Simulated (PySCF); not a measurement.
**CH4F2NSi (SMILES [CH2][Si](N)(F)F) at 6 levels**

We compute a comparison of 6 runs (UHF/3-21G, UHF/pcseg-2, UB3LYP/6-31G*, UPBE0/def2-SVP, UPBE0/6-311+G**) of CH4F2NSi. The job is set up through a Python script.

The calculation is run with PySCF 2.14.0.

## Step 1: The molecule

The species is CH4F2NSi (9 atoms), meant as a doublet with charge 0. As SMILES, `[CH2][Si](N)(F)F`. Geometry: relaxed at PBE0-D4/def2-TZVP. This is one conformer, not always the lowest.

Bond lengths: C1–Si2 1.823 Å, Si2–N3 1.688 Å, Si2–F4 1.594 Å, Si2–F5 1.591 Å, C1–H6 1.085 Å, C1–H7 1.085 Å, N3–H8 1.006 Å, N3–H9 1.007 Å. Some angles: C1–Si2–N3 112.1°, C1–Si2–F4 106.9°, C1–Si2–F5 113.0°, N3–Si2–F4 114.7°, N3–Si2–F5 105.8°, F4–Si2–F5 104.2°, Si2–C1–H6 122.3°, Si2–C1–H7 122.4°, Si2–N3–H8 121.8°, Si2–N3–H9 121.2°.

## Step 2: Energy and forces at UHF/3-21G (run 1)

Input file mol.xyz:

```xyz
9

C     -0.763100     1.160900    -0.667300
Si     0.513100    -0.062600    -0.222300
N      0.040900    -1.027100     1.079700
F      0.867500    -0.865400    -1.552600
F      1.891100     0.605000     0.209000
H     -1.341000     1.694200     0.079700
H     -0.975600     1.430100    -1.696400
H     -0.863600    -1.465700     1.112900
H      0.719500    -1.515700     1.640200
```

Input file job.py:

```python
from pyscf import gto, scf

mol = gto.M(
    atom='mol.xyz',
    spin=1,
    charge=0,
    max_memory=1860,
    verbose=4,
    basis='3-21g',
)

mf = scf.UHF(mol)
mf.conv_tol = 1e-10
mf.kernel()
if not mf.converged:
    mf = mf.newton().run(mf.mo_coeff, mf.mo_occ)

e_final = mf.e_tot
print(f'total energy: {e_final:.8f} hartree')
grad = mf.nuc_grad_method().kernel()
mf.analyze()
```

Launch:

```sh
OMP_NUM_THREADS=1 python job.py
```

Log:

```text
PySCF version 2.14.0

[... 111 lines left out ...]
Total Energy =                        -579.483902840514816
[... 2 lines left out ...]
Two-electron Energy =                  472.780749152390399
[... 5 lines left out ...]
MO #1   energy= -68.4185680542414  | -68.4191410650422  occ= 1 | 1
[... 3 lines left out ...]
MO #57  energy= 4.0385286931021    | 4.0392722609053    occ= 0 | 0
[... 85 lines left out ...]
Dipole moment(X, Y, Z, Debye): -2.70452, -0.69402,  1.26379
```

Wall time 2.1 s (1 thread of Arm Neoverse V1, shared host); peak memory 0.13 GiB.

## Step 3: Energy and forces at UHF/pcseg-2 (run 2)

Input file calc.py:

```python
import pyscf.grad
from pyscf import gto

system = gto.Mole()
system.atom = '''
C   -0.763100   1.160900  -0.667300
Si   0.513100  -0.062600  -0.222300
N    0.040900  -1.027100   1.079700
F    0.867500  -0.865400  -1.552600
F    1.891100   0.605000   0.209000
H   -1.341000   1.694200   0.079700
H   -0.975600   1.430100  -1.696400
H   -0.863600  -1.465700   1.112900
H    0.719500  -1.515700   1.640200
'''
system.spin = 1
system.verbose = 4
system.basis = 'pcseg-2'
system.max_memory = 1860
system.build()

mf = system.UHF()
mf.conv_tol = 1e-10
mf.kernel()
if not mf.converged:
    mf = mf.newton().run(mf.mo_coeff, mf.mo_occ)

e_final = mf.e_tot
print('E = %.10f Eh' % e_final)
grad = mf.Gradients().kernel()
dip = mf.dip_moment()
pop, q = mf.mulliken_pop()
```

Launch:

```sh
OMP_NUM_THREADS=1 python calc.py
```

Log:

```text
PySCF version 2.14.0

[... 101 lines left out ...]
converged SCF energy = -582.742829321792  <S^2> = 0.75955356  2S+1 = 2.0095308
[... 12 lines left out ...]
Dipole moment(X, Y, Z, Debye): -2.35212, -0.51077,  1.20633
[... 11 lines left out ...]
charge of  8H =      0.17705  (     0.41255      0.41039 )
```

It took 4.3 min on 1 thread of Arm Neoverse V1, shared host; peak memory 0.14 GiB.

Runs 3 to 5 aren't shown in full; the table further down has their settings and results.

## Step 4: Energy and forces at UPBE0/6-311+G(d,p) (run 6)

Input file input.py:

```python
import pyscf.grad
from pyscf import gto, dft

system = gto.M(
    atom='''
C       -0.763100       1.160900      -0.667300
Si       0.513100      -0.062600      -0.222300
N        0.040900      -1.027100       1.079700
F        0.867500      -0.865400      -1.552600
F        1.891100       0.605000       0.209000
H       -1.341000       1.694200       0.079700
H       -0.975600       1.430100      -1.696400
H       -0.863600      -1.465700       1.112900
H        0.719500      -1.515700       1.640200
''',
    basis='6-311+g**',
    spin=1,
    charge=0,
    max_memory=1860,
    verbose=4,
)

mf = dft.UKS(system, xc='pbe0')
mf.conv_tol = 1e-10
mf.grids.level = 5
mf.kernel()
if not mf.converged:
    mf = mf.newton().run(mf.mo_coeff, mf.mo_occ)

e_final = mf.e_tot
print('E = %.10f Eh' % e_final)
grad = mf.Gradients().kernel()
dip = mf.dip_moment()
pop, q = mf.mulliken_pop()
```

Launch:

```sh
OMP_NUM_THREADS=1 python input.py
```

Log:

```text
PySCF version 2.14.0

[... 57 lines left out ...]
WARN: HOMO -0.233121097142856 >= LUMO -0.23312109714287
[... 50 lines left out ...]
converged SCF energy = -584.230142130197  <S^2> = 0.75372207  2S+1 = 2.0037186
[... 13 lines left out ...]
Dipole moment(X, Y, Z, Debye): -2.39491, -0.47247,  1.22977
[... 11 lines left out ...]
charge of  8H =      0.28699  (     0.35814      0.35487 )
```

Run time: 2.1 min. Hardware: 1 thread of Arm Neoverse V1, shared host; peak memory 1.6 GiB.

## Step 5: The series

| run | level | integration grid | Cartesian functions | energy (Eh) | dipole moment (D) | HOMO energy (eV) | LUMO energy (eV) | wall time |
| --- | --- | --- | --- | --- | --- | --- | --- | --- |
| 1 | UHF/3-21G | – | no | -579.483903 | 3.06 | -11.45 | 2.28 | 2.1 s |
| 2 | UHF/pcseg-2 | – | no | -582.742829 | 2.69 | -11.29 | 1.54 | 4.3 min |
| 3 | UB3LYP/6-31G* (spherical functions) | 5 | no | -584.539996 | 2.53 | -6.98 | -2.74 | 56 s |
| 4 | UB3LYP/6-31G* (Cartesian functions) | 5 | yes | -584.546559 | 2.53 | -6.98 | -2.75 | 60 s |
| 5 | UPBE0/def2-SVP | 5 | no | -583.807058 | 2.61 | -7.58 | -2.57 | 62 s |
| 6 | UPBE0/6-311+G** | 5 | no | -584.230142 | 2.73 | -7.77 | -2.92 | 2.1 min |

## Step 6: Results

```
                                 quantity          value
                      run 6: total energy  -584.23014 Eh
                     run 6: dipole moment         2.73 D
run 6: HOMO energy (highest over α and β)       -7.77 eV
 run 6: LUMO energy (lowest over α and β)       -2.92 eV
                              run 6: ⟨S²⟩          0.754
          run 6: largest force on an atom     0.837 eV/Å
```

In words: The dipole moment (its size) runs from 2.53 D (UB3LYP/6-31G*) to 3.06 D (UHF/3-21G). The two ends differ in method and basis. Totals of different functionals can't be ranked against each other. All runs together took 9.5 min, the longest 4.3 min.
